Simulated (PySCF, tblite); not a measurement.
**C6H11NSi2: geometry, infrared bands and NMR shifts**

Wanted: the infrared bands and NMR shifts of C6H11NSi2 (`[SiH3]N([SiH3])C=C1C=CC=C1`), by calculation.

The runs use tblite 0.8.0 and PySCF 2.14.0, with density-fitted response routines of our own; the level of theory stands in each step. All values are computed, except where a source is named. Atoms are numbered from 0 throughout.

## 1. The starting structure

20 atoms, charge 0, multiplicity 1; geometry from: force field or distance geometry start.

Bonds of the start (Å): Si0–N1 1.71, N1–Si2 1.72, N1–C3 1.41, C3–C4 1.35, C4–C5 1.46, C5–C6 1.34, C6–C7 1.45, C7–C8 1.34, C8–C4 1.45, Si0–H9 1.48, Si0–H10 1.49, Si0–H11 1.49, Si2–H12 1.50, Si2–H13 1.48, Si2–H14 1.48, C3–H15 1.08, C5–H16 1.08, C6–H17 1.07, C7–H18 1.08, C8–H19 1.07.

## 2. Optimising the geometry with GFN2-xTB

What the job is given:

```
{"job": {"kind": "relax", "xc": "GFN2-xTB", "basis": "xTB"}, "charge": 0, "multiplicity": 1}
Si    -2.974800     0.851700     0.017000
N     -1.451300     0.087600     0.114200
Si    -1.743700    -1.464400     0.795900
C     -0.236800     0.691400    -0.258900
C      1.062400     0.345200    -0.175700
C      2.120400     1.211700    -0.684900
C      3.290400     0.587500    -0.462900
C      3.035200    -0.680500     0.188000
C      1.710600    -0.840900     0.355900
H     -2.773000     2.234000    -0.476800
H     -3.845000     0.136500    -0.959200
H     -3.618400     0.933500     1.360700
H     -3.176900    -1.896200     0.721900
H     -0.945600    -2.464900     0.051400
H     -1.325400    -1.440100     2.213000
H     -0.431600     1.662900    -0.688900
H      1.992100     2.179900    -1.141700
H      4.272100     0.944600    -0.709000
H      3.794500    -1.383100     0.482700
H      1.239700    -1.685600     0.820200
```

On the command line:

```console
$ OMP_NUM_THREADS=1 python probes_run.py task.json out
```

The driver reads the jobs from task.json and runs them one after another.

Output:

```text
step      E/eV     max force
  0    -675.50827    2.188
  1    -675.64779    0.867
  2    -675.68709    0.618
  3    -675.71986    0.529
  4    -675.74374    0.470
  5    -675.76518    0.353
  6    -675.78010    0.379
  7    -675.79389    0.266
  8    -675.80397    0.266
  9    -675.81189    0.261
 10    -675.81846    0.215
 11    -675.82471    0.213
 12    -675.83178    0.222
 13    -675.83910    0.232
 14    -675.84534    0.215
 15    -675.85038    0.247
 16    -675.85431    0.203
 17    -675.85686    0.100
 18    -675.85857    0.113
 19    -675.86009    0.103
 20    -675.86179    0.104
 21    -675.86367    0.091
 22    -675.86534    0.086
 23    -675.86685    0.088
 24    -675.86840    0.092
 25    -675.87002    0.113
 26    -675.87144    0.113
 27    -675.87254    0.088
 28    -675.87341    0.061
 29    -675.87417    0.065
 30    -675.87482    0.074
 31    -675.87539    0.059
 32    -675.87599    0.046
 33    -675.87669    0.063
 34    -675.87736    0.060
 35    -675.87787    0.053
 36    -675.87825    0.044
 37    -675.87866    0.058
 38    -675.87922    0.075
 39    -675.87990    0.078
 40    -675.88054    0.059
 41    -675.88102    0.040
 42    -675.88133    0.035
 43    -675.88149    0.026
 44    -675.88158    0.020
 45    -675.88166    0.020
 46    -675.88174    0.025
 47    -675.88181    0.020
 48    -675.88186    0.014
 49    -675.88190    0.021
 50    -675.88195    0.027
 51    -675.88202    0.028
 52    -675.88208    0.022
 53    -675.88211    0.009
```

Along the way: (not every step is listed)

| step | energy from step 0 (eV) | largest force (eV/Å) |
| --- | --- | --- |
| 0 | 0.0000 | 2.1879 |
| 1 | -0.1395 | 0.8670 |
| 2 | -0.1788 | 0.6179 |
| 3 | -0.2116 | 0.5288 |
| 4 | -0.2355 | 0.4704 |
| 5 | -0.2569 | 0.3533 |
| 6 | -0.2718 | 0.3790 |
| 7 | -0.2856 | 0.2659 |
| 8 | -0.2957 | 0.2663 |
| 12 | -0.3235 | 0.2218 |
| 16 | -0.3460 | 0.2034 |
| 20 | -0.3535 | 0.1039 |
| 24 | -0.3601 | 0.0921 |
| 28 | -0.3651 | 0.0608 |
| 32 | -0.3677 | 0.0459 |
| 36 | -0.3700 | 0.0436 |
| 40 | -0.3723 | 0.0587 |
| 44 | -0.3733 | 0.0200 |
| 48 | -0.3736 | 0.0140 |
| 49 | -0.3736 | 0.0208 |
| 50 | -0.3737 | 0.0266 |
| 51 | -0.3737 | 0.0284 |
| 52 | -0.3738 | 0.0217 |
| 53 | -0.3738 | 0.0094 |

Close pairs (by a distance rule), those that changed most:

| bond | before (Å) | after (Å) | change (Å) |
| --- | --- | --- | --- |
| Si0–N1 | 1.707 | 1.761 | +0.054 |
| N1–C3 | 1.407 | 1.361 | -0.046 |
| N1–Si2 | 1.720 | 1.762 | +0.042 |
| Si2–H12 | 1.499 | 1.463 | -0.035 |
| Si0–H11 | 1.492 | 1.461 | -0.031 |
| Si0–H10 | 1.491 | 1.462 | -0.029 |
| Si0–H9 | 1.482 | 1.459 | -0.022 |
| Si2–H13 | 1.481 | 1.459 | -0.022 |

The final coordinates are the input of the step that follows.

## 3. Vibrational analysis with GFN2-xTB

What the job is given:

```
{"job": {"kind": "ir", "xc": "GFN2-xTB", "basis": "xTB"}, "charge": 0, "multiplicity": 1}
Si    -3.001664     0.962975    -0.030083
N     -1.483648     0.087570     0.144783
Si    -1.534866    -1.556564     0.775703
C     -0.328620     0.699885    -0.233392
C      0.968932     0.318696    -0.135521
C      2.032283     1.155094    -0.668182
C      3.216017     0.545599    -0.443072
C      2.966213    -0.691877     0.247434
C      1.633142    -0.835530     0.431902
H     -2.678702     2.297058    -0.526071
H     -3.831238     0.231613    -0.985874
H     -3.625191     1.026971     1.289588
H     -2.962512    -1.867458     0.853320
H     -0.876559    -2.431442    -0.188434
H     -0.953232    -1.565804     2.116207
H     -0.487019     1.668212    -0.697758
H      1.862934     2.094788    -1.161823
H      4.191593     0.903757    -0.719780
H      3.733140    -1.378866     0.560080
H      1.153850    -1.653999     0.933997
```

Output:

```text
mode    cm-1     km/mol
  1     -10.9      0.01
  2      42.6      1.20
  3      92.2      0.14
  4     146.9      1.35
  5     202.6      0.96
  6     210.3      1.48
  7     253.0      4.37
  8     268.0      3.54
  9     350.2      4.15
 10     383.1      4.18
 11     543.3      0.08
 12     559.2      6.67
 13     559.4      3.94
 14     577.8     23.52
 15     588.5    141.67
 16     600.0      6.26
 17     669.2     77.41
 18     713.8     45.51
 19     755.6     30.87
 20     763.4    122.36
 21     766.4    188.15
 22     769.1    121.34
 23     788.5      8.63
 24     793.7     22.79
 25     797.0    394.60
 26     815.4    460.23
 27     819.5    342.02
 28     847.0      0.41
 29     852.5      9.77
 30     874.5      3.80
 31     923.3    195.86
 32     958.4    154.18
 33    1067.7     58.21
 34    1096.2      0.48
 35    1104.5      0.95
 36    1183.7      3.19
 37    1278.8     49.95
 38    1291.4    368.00
 39    1344.6    112.87
 40    1410.5     48.44
 41    1503.8    105.67
 42    1585.0      5.52
 43    1645.3    688.47
 44    2254.4    165.11
 45    2270.4    100.02
 46    2275.0    378.41
 47    2282.4    354.22
 48    2293.1    263.42
 49    2297.8    363.66
 50    3009.1     35.98
 51    3113.7      9.88
 52    3120.0     67.70
 53    3133.7    121.07
 54    3145.3     42.27
```

Which atoms move in the most intense modes:

| cm⁻¹ | km/mol | atoms |
| --- | --- | --- |
| 797 | 394.6 | H12 22 %, H9 16 %, H13 13 %, H14 12 % |
| 815 | 460.2 | H13 23 %, H12 19 %, H9 16 %, H11 12 % |
| 820 | 342.0 | H12 33 %, H14 28 % |
| 1291 | 368.0 | N1 33 %, C3 19 %, H15 13 %, C4 11 % |
| 1645 | 688.5 | C4 46 %, C3 46 % |
| 2275 | 378.4 | H14 54 %, H10 39 % |
| 2282 | 354.2 | H11 65 %, H12 12 % |
| 2298 | 363.7 | H13 90 % |

## 4. NMR shieldings: PBE0/pcSseg-1

Settings changed since step 3:

```diff
@@ -1,2 +1,2 @@
-{"job": {"kind": "ir", "xc": "GFN2-xTB", "basis": "xTB"}, "charge": 0, "multiplicity": 1}
+{"job": {"kind": "nmr", "xc": "PBE0", "basis": "pcSseg-1"}, "charge": 0, "multiplicity": 1}
 Si    -3.001664     0.962975    -0.030083
```

Level: GIAO PBE0/pcSseg-1 NMR shielding, non-relativistic, gas phase.

Output:

```text
coarse grid: 17648 points
cycle   1  E = -868.1913953731  dE =  1.362e+00  |g| = 5.118e-01  |ddm| = 4.368e+00
cycle   2  E = -868.0935065496  dE =  9.789e-02  |g| = 7.884e-01  |ddm| = 1.509e+00
cycle   3  E = -868.2582873615  dE = -1.648e-01  |g| = 1.816e-01  |ddm| = 1.003e+00
cycle   4  E = -868.2661111472  dE = -7.824e-03  |g| = 5.947e-02  |ddm| = 2.228e-01
cycle   5  E = -868.2669019364  dE = -7.908e-04  |g| = 1.994e-02  |ddm| = 7.323e-02
cycle   6  E = -868.2669912213  dE = -8.928e-05  |g| = 3.734e-03  |ddm| = 1.877e-02
cycle   7  E = -868.2669942018  dE = -2.981e-06  |g| = 1.179e-03  |ddm| = 4.410e-03
final grid: 161184 points
cycle   8  E = -868.3168164286  dE = -3.164e-05  |g| = 7.666e-03  |ddm| = 5.547e-02
cycle   9  E = -868.3168092855  dE =  7.143e-06  |g| = 9.599e-03  |ddm| = 1.844e-02
cycle  10  E = -868.3168309966  dE = -2.171e-05  |g| = 1.344e-03  |ddm| = 9.728e-03
cycle  11  E = -868.3168313754  dE = -3.789e-07  |g| = 3.952e-04  |ddm| = 1.503e-03
cycle  12  E = -868.3168314092  dE = -3.380e-08  |g| = 1.586e-04  |ddm| = 5.098e-04
cycle  13  E = -868.3168314155  dE = -6.266e-09  |g| = 3.728e-05  |ddm| = 1.869e-04
cycle  14  E = -868.3168314158  dE = -2.951e-10  |g| = 1.819e-05  |ddm| = 5.590e-05
converged SCF energy = -868.3168314158

GIAO shielding tensors (ppm)
atom      isotropic    diamagn.    paramagn.     s11        s22        s33       span
  0 Si     379.117     879.745    -500.628    314.846    370.009    452.497    137.651
  1 N      186.041     333.446    -147.405    111.547    203.482    243.095    131.548
  2 Si     402.664     881.707    -479.043    370.541    388.045    449.407     78.866
  3 C       31.705     252.904    -221.199    -48.528     27.387    116.257    164.785
  4 C       54.781     255.010    -200.229    -22.008     46.219    140.134    162.141
  5 C       54.803     248.818    -194.015    -40.441     63.027    141.823    182.264
  6 C       57.351     256.448    -199.098    -38.211     55.167    155.096    193.307
  7 C       51.075     255.475    -204.400    -44.505     49.591    148.140    192.645
  8 C       68.275     253.143    -184.869    -30.779     75.603    159.999    190.778
  9 H       26.888      29.191      -2.303     23.530     25.981     31.153      7.623
 10 H       26.720      28.798      -2.078     23.077     25.093     31.990      8.913
 11 H       26.700      28.605      -1.905     22.928     25.223     31.949      9.021
 12 H       26.945      29.714      -2.768     22.629     26.839     31.369      8.739
 13 H       26.656      30.762      -4.107     23.346     25.598     31.023      7.676
 14 H       26.601      30.711      -4.110     23.282     25.001     31.520      8.238
 15 H       24.753      34.239      -9.486     19.162     24.142     30.954     11.793
 16 H       25.396      32.066      -6.670     23.682     25.081     27.426      3.744
 17 H       25.147      31.152      -6.004     23.440     24.611     27.392      3.952
 18 H       24.912      31.743      -6.831     23.007     24.180     27.550      4.543
 19 H       25.086      33.969      -8.883     21.692     23.905     29.662      7.970
```

Wall time 64 s (1 thread of Arm Neoverse V2, shared host); peak memory 1 GiB.

The references, computed at this level on geometries of the same kind, shield at (ppm): 1H TMS 31.72, 13C TMS 186.9, 29Si TMS 349.2, 15N NH3 267.7. Their shielding less the atom's gives the shift. The references are single molecules in the gas phase, so shifts against H2O, NH3 or PH3 are not on the usual liquid scales. Atoms listed in one row are averaged.

| atoms | environment | σ (ppm) | δ (ppm) | δ scaled to CDCl3 |
| --- | --- | --- | --- | --- |
| C3 | alkene carbon bearing nitrogen | 31.7 | 155.2 | 149.6 |
| C7 | alkene CH | 51.1 | 135.8 | 130.7 |
| C4 | β carbon of an enol-ether or enamine type C=C | 54.8 | 132.1 | 127.1 |
| C5 | alkene CH | 54.8 | 132.1 | 127.0 |
| C6 | alkene CH | 57.4 | 129.6 | 124.5 |
| C8 | alkene CH | 68.3 | 118.7 | 113.9 |
| H15 | hydrogen on an alkene carbon bearing nitrogen | 24.75 | 6.96 | 6.67 |
| H18 | hydrogen on an alkene CH | 24.91 | 6.80 | 6.52 |
| H19 | hydrogen on an alkene CH | 25.09 | 6.63 | 6.36 |
| H17 | hydrogen on an alkene CH | 25.15 | 6.57 | 6.30 |
| H16 | hydrogen on an alkene CH | 25.40 | 6.32 | 6.06 |
| H9, H10, H11, H12, H13, H14 | hydrogen on a silicon bonded to N | 26.75 | 4.97 | – |
| Si0, Si2 | silicon bonded to N, 3 H | 390.9 | -41.7 | – |
| N1 | enamine nitrogen | 186.0 | 81.7 | – |

The scaled column applies a straight-line fit of computed shieldings to shifts measured in CDCl3 (root-mean-square error 0.16 ppm for H, 1.9 ppm for C).

The run also stored atomic charges by several schemes (e):

| atoms | Mulliken | IAO | Hirshfeld | ESP fit |
| --- | --- | --- | --- | --- |
| Si0, Si2 | 0.63 | 0.74 | 0.37 | 0.50 |
| N1 | -0.91 | -0.68 | -0.21 | -0.28 |
| C3 | 0.35 | 0.02 | 0.04 | -0.16 |
| C4 | -0.29 | -0.08 | -0.05 | 0.25 |
| C5 | -0.08 | -0.19 | -0.08 | -0.43 |
| C6 | -0.09 | -0.19 | -0.08 | -0.10 |
| C7 | -0.08 | -0.17 | -0.07 | -0.17 |
| C8 | -0.10 | -0.22 | -0.09 | -0.36 |

Mayer bond orders: Si0–N1 0.85, N1–Si2 0.83, N1–C3 1.08, C3–C4 1.61, C4–C5 1.13, C5–C6 1.66, C6–C7 1.18, C7–C8 1.68, C8–C4 1.13.

Ring of atoms C4, C5, C6, C7, C8: NICS(0) -5.0, NICS(1) -7.1, NICS(1)zz -14.8 ppm.

The fields below are evaluated on a grid from the run's orbitals.

Frontier orbitals at PBE0/pcSseg-1, with the share of their density that lies nearest to each atom:

| orbital | energy (eV) | lies on |
| --- | --- | --- |
| HOMO | -5.84 | C5, C8 about 29 % each; C6 16 %; C7 12 % |
| LUMO | -1.22 | C3 28 %; C5, C7, C8 about 10 % each; N1 9 % |

ELF in a plane through or near 16 of the atoms.

Ten even steps from '0' (0.00) to '9' (1.00):
```
0000000000000000000000000000
0000000000000000000000000000
0000000000000000000000000000
0000000000000000100131000000
0000013100384013315999200000
0000299800799024108999500000
0000799932899212764999400000
0000699957388111573997000000
0000037328225004763100000000
0000005963596425455212100000
0000565461421848438114200000
0007998376874883672752310000
0007999573261499111321100000
0003995146850599219752000000
0000110069990499059996000000
0000000079990085069997000000
0000000028950000049993000000
0000000000000000002200000000
0000000000000000000000000000
0000000000000000000000000000
```
The map spans 13.7 Å across and 10.0 Å up, centred on the molecule. Atoms in the plane (x, y in Å): Si0 (3.0, -1.0), N1 (1.5, -0.1), Si2 (1.6, 1.7), C3 (0.3, -0.8), C4 (-1.0, -0.4), C5 (-2.1, -1.3), C6 (-3.2, -0.6), C7 (-3.0, 0.8), C8 (-1.6, 0.9), H9 (2.6, -2.4), H12 (3.0, 2.0), H15 (0.4, -1.9), H16 (-1.9, -2.4), H17 (-4.2, -1.1), H18 (-3.7, 1.5), H19 (-1.1, 1.9).

log10 of the density (e/Å³) in the same plane.

Ten even steps from ' ' (-4.0) to '@' (1.6):
```
                                                        
                            ............                
                        ....::::::::::::....            
          ..........::::::::----====------::..          
        ::::--------==========++++++++++====::..        
      ..--==++++====++**++==++************==--::        
      ::==++******++**##**++++**@@@@**##**++--::        
      ::==++############**++++**%%@@****++==--::..      
      ::--++**##%%##%%##**++++**####**++====--::..      
    ..::--++**####**######******%%%%**++++++==--::..    
    ..--==++######****%%%%######@@%%##****++++==::..    
    ::--++####@@############@@######**@@%%**++==::..    
    ::--++******##%%####****####++++**%%##**++--::..    
    ..--==++++++**####**++**####++++**##**++==--::      
      ..::----==++**##**==++++++==++**##**++--::..      
        ..::::--==++**++----========****++==::..        
            ..::--====--::::::::::--======--::..        
                ..::::....    ....::::::::::..          
                                  ..........            
                                                        
```
The map spans 13.7 Å across and 10.0 Å up, centred on the molecule. Atoms in the plane (x, y in Å): Si0 (3.0, -1.0), N1 (1.5, -0.1), Si2 (1.6, 1.7), C3 (0.3, -0.8), C4 (-1.0, -0.4), C5 (-2.1, -1.3), C6 (-3.2, -0.6), C7 (-3.0, 0.8), C8 (-1.6, 0.9), H9 (2.6, -2.4), H12 (3.0, 2.0), H15 (0.4, -1.9), H16 (-1.9, -2.4), H17 (-4.2, -1.1), H18 (-3.7, 1.5), H19 (-1.1, 1.9).

On the surface of density 0.002 e/bohr³ the electrostatic potential runs from -1.27 V near C6 to 1.58 V near H9.

## 5. Outcome

| quantity | value |
| --- | --- |
| strongest single infrared mode (GFN2-xTB) | 1645 cm⁻¹, 688 km/mol |
| zero-point energy (GFN2-xTB) | 88.6 kcal/mol |
| 13C shifts against TMS (PBE0/pcSseg-1) | 155.2, 135.8, 132.1, 132.1, 129.6, 118.7 ppm |
| 1H shifts against TMS (PBE0/pcSseg-1, means over atoms taken as alike) | 6.96, 6.80, 6.63, 6.57, 6.32, 4.97 ppm |
| 29Si shifts against TMS (PBE0/pcSseg-1, means over atoms taken as alike) | -41.7 ppm |
| 15N shifts against NH3 (PBE0/pcSseg-1) | 81.7 ppm |
| surface potential, least and greatest | -1.27 V and 1.58 V |

In words: Relaxing lowered the energy by 0.374 eV in 53 steps; the bonded pair that moved most is Si0–N1, from 1.707 to 1.761 Å. The lowest mode is slightly imaginary (11i cm⁻¹), a soft motion within the noise of the Hessian, so the minimum is not strictly shown. The strongest single mode, at 1645 cm⁻¹, moves mainly C4 and C3. GFN2-xTB is a fitted tight-binding method: band positions and strengths are rough. Its intensities can rank the bands wrongly. By nearest atom (PBE0/pcSseg-1), the HOMO sits on C5, C8 about 29 % each; C6 16 % and the LUMO on C3 28 %; C5, C7, C8 about 10 % each.
